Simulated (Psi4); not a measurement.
**CH3BF3Ge+ (SMILES [CH3][Ge+]([F])[B](F)F) at PBE0/def2-SVP**

Wanted: the energy of CH3BF3Ge+. 

The results are computed with Psi4 1.11.

2 further runs of the same task are left out: 2 set aside as unsound or not needed.

## Step 1: The system as given

The species is CH3BF3Ge+ (9 atoms), meant as a singlet with charge +1. As SMILES, `[CH3][Ge+]([F])[B](F)F`. The C1–H8 distance was set to 1.974 Å, away from the relaxed value. At this shape a bond of the SMILES string is far longer than usual.

Bond lengths: C1–Ge2 2.003 Å, Ge2–F3 1.729 Å, Ge2–B4 2.228 Å, B4–F5 1.274 Å, B4–F6 1.276 Å, C1–H7 1.092 Å, C1–H9 1.097 Å. Angles: C1–Ge2–F3 103.8°, C1–Ge2–B4 154.9°, F3–Ge2–B4 101.3°, Ge2–B4–F5 115.3°, Ge2–B4–F6 119.5°, F5–B4–F6 125.2°, Ge2–C1–H7 111.8°, Ge2–C1–H9 107.2°, H7–C1–H9 110.7°.

## Step 2: The energy at PBE0/def2-SVP

Contents of calc.dat:

```
memory 1.6 GB

molecule {
  1 1
  C
  Ge 1 2.003447
  F 2 1.729371 1 103.76596
  B 2 2.228337 3 101.29543 1 179.92865
  F 4 1.274379 2 115.3229 3 3.0259
  F 4 1.276445 5 125.18282 2 179.91837
  H 1 1.091959 2 111.81238 3 176.29358
  H 1 1.9741 7 110.93699 2 119.50698
  H 1 1.096794 7 110.66542 8 121.01608
  units angstrom
  symmetry c1
}

set {
  basis                def2-SVP
  puream               true
  e_convergence        1e-09
  d_convergence        1e-08
  scf_type             pk
  dft_radial_points    99
  dft_spherical_points 590
}

e_tot, wfn = energy('pbe0', return_wfn=True)
```

Launch:

```
$ psi4 -i calc.dat -o calc.out -n 1
```

calc.out:

```text
Psi4 1.11 release

   => Loading Basis Set <=

    Name: DEF2-SVP
    Role: ORBITAL
    Keyword: BASIS

         ---------------------------------------------------------
                                   SCF
                              RKS Reference
                        1 Threads,   1525 MiB Core
         ---------------------------------------------------------

  ==> Geometry <==

    Molecular point group: c1
    Full point group: C1

    Geometry (in Angstrom), charge = 1, multiplicity = 1:

       Center              X                  Y                   Z               Mass
    ------------   -----------------  -----------------  -----------------  -----------------
         C            0.005282009791    -0.143422000793    -2.614115216212    12.000000000000
         GE           0.005282009791    -0.143422000793    -0.610668216212    73.921177761000
         F            0.005282009791    -1.823118243203    -0.199153223926    18.998403162730
         B            0.002560828944     0.800476836644     1.407879124186    11.009305360000
         F            0.062421721133    -0.010639393973     2.388974924635    18.998403162730
         F           -0.058068243816     2.071610447524     1.507152971970    18.998403162730
         H           -0.060252963054     0.868238366440    -3.019852725426     1.007825032230
         H           -1.531827108037    -1.237420916166    -3.195090898194     1.007825032230
         H            0.932155681979    -0.631517229827    -2.939115711036     1.007825032230

  Running in c1 symmetry.

  Rotational constants: A =      0.14450  B =      0.04707  C =      0.03601 [cm^-1]
  Rotational constants: A =   4332.00148  B =   1411.04592  C =   1079.42816 [MHz]
  Nuclear repulsion =  427.921097767526931

  Charge       = 1
  Multiplicity = 1
  Electrons    = 72
  Nalpha       = 36
  Nbeta        = 36

  ==> Algorithm <==

  SCF Algorithm Type is PK.
  DIIS enabled.
  MOM disabled.
  Fractional occupation disabled.
  Guess Type is SAD.
  Energy threshold   = 1.00e-09
  Density threshold  = 1.00e-08
  Integral threshold = 1.00e-12

  ==> Primary Basis <==

  Basis Set: DEF2-SVP
    Blend: DEF2-SVP
    Number of shells: 51
    Number of basis functions: 117
    Number of Cartesian functions: 125
    Spherical Harmonics?: true
    Max angular momentum: 2

  ==> DFT Potential <==

   => LibXC <=

    Version 7.1.2

   => Composite Functional: PBE0 <=

    PBE0 Hyb-GGA Exchange-Correlation Functional

    Deriv               =              1
    GGA                 =           TRUE
    Meta                =          FALSE

    Exchange Hybrid     =           TRUE
    MP2 Hybrid          =          FALSE

   => Exchange Functionals <=

    0.7500   Perdew, Burke & Ernzerhof

   => Exact (HF) Exchange <=

    0.2500               HF

   => Correlation Functionals <=

    1.0000   Perdew, Burke & Ernzerhof

   => LibXC Density Thresholds  <==

    XC_HYB_GGA_XC_PBEH:  1.00E-15

   => Molecular Quadrature <=

    Radial Scheme          =       TREUTLER
    Pruning Scheme         =           NONE
    Nuclear Scheme         =       TREUTLER

    Blocking Scheme        =         OCTREE
    BS radius alpha        =              1
    Pruning alpha          =              1
    Radial Points          =             99
    Spherical Points       =            590
    Total Points           =         500642
    Total Blocks           =           3594
    Max Points             =            256
    Max Functions          =            113
    Weights Tolerance      =       1.00E-15

  ==> Integral Setup <==

  Using in-core PK algorithm.
   Calculation information:
      Number of atoms:                   9
      Number of AO shells:              51
      Number of primitives:            105
      Number of atomic orbitals:       125
      Number of basis functions:       117

      Integral cutoff                 1.00e-12
      Number of threads:                 1

  Performing in-core PK
  Using 47658312 doubles for integral storage.
  We computed 622869 shell quartets total.
  Whereas there are 879801 unique shell quartets.

  ==> DiskJK: Disk-Based J/K Matrices <==

    J tasked:                  Yes
    K tasked:                  Yes
    wK tasked:                  No
    Memory [MiB]:             1029
    Schwarz Cutoff:          1E-12

  Cached 10.0% of DFT collocation blocks in 0.100 [GiB].

  Minimum eigenvalue in the overlap matrix is 6.0694385664E-03.
  Reciprocal condition number of the overlap matrix is 1.3157759741E-03.
    Using symmetric orthogonalization.

  ==> Pre-Iterations <==

  SCF Guess: Superposition of Atomic Densities via on-the-fly atomic UHF (no occupation information).

   -------------------------
    Irrep   Nso     Nmo
   -------------------------
     A        117     117
   -------------------------
    Total     117     117
   -------------------------

  ==> Iterations <==

                        Total Energy        Delta E     RMS |[F,P]|

   @RKS iter SAD: -2435.97850313533172   -2.43598e+03   0.00000e+00
   @RKS iter   1: -2438.58517362624889   -2.60667e+00   1.98488e-02 ADIIS/DIIS
   @RKS iter   2: -2437.32032143216429    1.26485e+00   3.15873e-02 ADIIS/DIIS
   @RKS iter   3: -2439.82021663825981   -2.49990e+00   1.80339e-03 ADIIS/DIIS
   @RKS iter   4: -2439.80727191441974    1.29447e-02   1.86539e-03 ADIIS/DIIS
   @RKS iter   5: -2439.83162696654290   -2.43551e-02   1.44155e-04 ADIIS/DIIS
   @RKS iter   6: -2439.83172259979756   -9.56333e-05   7.06243e-05 DIIS
   @RKS iter   7: -2439.83176059197012   -3.79922e-05   1.79040e-05 DIIS
   @RKS iter   8: -2439.83176304180915   -2.44984e-06   5.10969e-06 DIIS
   @RKS iter   9: -2439.83176315603896   -1.14230e-07   1.25321e-06 DIIS
   @RKS iter  10: -2439.83176316686377   -1.08248e-08   2.01921e-07 DIIS
   @RKS iter  11: -2439.83176316724166   -3.77895e-10   1.14285e-07 DIIS
   @RKS iter  12: -2439.83176316730487   -6.32099e-11   2.72916e-08 DIIS
   @RKS iter  13: -2439.83176316730578   -9.09495e-13   3.98694e-09 DIIS
  Energy and wave function converged.

  ==> Post-Iterations <==

   Electrons on quadrature grid:
      Ntotal   =   71.9999997550 ; deviation = -2.450e-07

    Orbital Energies [Eh]
    ---------------------

    Doubly Occupied:

       1A   -399.348062     2A    -50.187894     3A    -44.684572
       4A    -44.681338     5A    -44.679829     6A    -25.009993
       7A    -25.009618     8A    -24.956590     9A    -10.503910
      10A     -7.144889    11A     -6.573135    12A     -4.737006
      13A     -4.728608    14A     -4.722287    15A     -1.537483
      16A     -1.528895    17A     -1.523603    18A     -1.522160
      19A     -1.517666    20A     -1.476925    21A     -1.453334
      22A     -1.357472    23A     -0.908800    24A     -0.811673
      25A     -0.776853    26A     -0.774075    27A     -0.730197
      28A     -0.718613    29A     -0.669392    30A     -0.659947
      31A     -0.644852    32A     -0.632059    33A     -0.625634
      34A     -0.614148    35A     -0.549320    36A     -0.512266

    Virtual:

      37A     -0.332020    38A     -0.278940    39A     -0.232801
      40A     -0.189358    41A     -0.171543    42A     -0.090930
      43A     -0.050621    44A     -0.037181    45A      0.003966
      46A      0.022339    47A      0.077078    48A      0.099258
      49A      0.151195    50A      0.170475    51A      0.173830
      52A      0.200592    53A      0.206517    54A      0.218428
      55A      0.260988    56A      0.261698    57A      0.302904
      58A      0.329439    59A      0.352048    60A      0.370310
      61A      0.431579    62A      0.479518    63A      0.487405
      64A      0.495184    65A      0.578212    66A      0.631894
      67A      0.874346    68A      0.883198    69A      0.917379
      70A      0.963435    71A      1.018896    72A      1.034615
      73A      1.068791    74A      1.081975    75A      1.088013
      76A      1.116935    77A      1.140244    78A      1.167774
      79A      1.177134    80A      1.224214    81A      1.239321
      82A      1.284887    83A      1.370457    84A      1.385647
      85A      1.420415    86A      1.460646    87A      1.498327
      88A      1.551229    89A      1.601723    90A      1.641788
      91A      1.713384    92A      1.735745    93A      1.926387
      94A      1.994264    95A      2.089690    96A      2.140753
      97A      2.188715    98A      2.239742    99A      2.346824
     100A      2.425351   101A      2.584352   102A      2.715445
     103A      2.828173   104A      2.834631   105A      2.849049
     106A      2.887985   107A      2.907325   108A      2.920882
     109A      2.932812   110A      2.959940   111A      3.078726
     112A      3.103059   113A      3.273639   114A      3.281486
     115A      3.422106   116A      3.635580   117A      3.752088

    Final Occupation by Irrep:
              A
    DOCC [    36 ]
    NA   [    36 ]
    NB   [    36 ]

  @RKS Final Energy: -2439.83176316730578

   => Energetics <=

    Nuclear Repulsion Energy =            427.9210977675269305
    One-Electron Energy =               -4234.6612881845030643
    Two-Electron Energy =                1457.5802496636836167
    DFT Exchange-Correlation Energy =     -90.6718224140133344
    Empirical Dispersion Energy =           0.0000000000000000
    VV10 Nonlocal Energy =                  0.0000000000000000
    Total Energy =                      -2439.8317631673053256

Computation Completed

Properties will be evaluated at   0.000000,   0.000000,   0.000000 [a0]

Properties computed using the SCF density matrix

 Multipole Moments:

 ------------------------------------------------------------------------------------
     Multipole            Electronic (a.u.)      Nuclear  (a.u.)        Total (a.u.)
 ------------------------------------------------------------------------------------

 L = 1.  Multiply by 2.5417464519 to convert [e a0] to [Debye]
 Dipole X            :          0.4905859           -0.6797052           -0.1891193
 Dipole Y            :          1.1988593           -0.5814240            0.6174353
 Dipole Z            :          5.9251574           -7.6873414           -1.7621840
 Magnitude           :                                                    1.8767751

 ------------------------------------------------------------------------------------

	total time  =         53 seconds =       0.88 minutes

    Psi4 run time: 0:00:53.12
```

Run time: 55 s. Hardware: 1 thread of Intel Xeon Platinum 8259CL at 2.50GHz (Skylake/Cascade Lake), shared host; peak memory 0.72 GiB.

## Step 3: What came out

Level: PBE0/def2-SVP.

| quantity | value |
| --- | --- |
| total energy | -2439.83176 Eh |
| HOMO energy | -13.94 eV |
| LUMO energy | -9.03 eV |
| HOMO–LUMO gap | 4.90 eV |
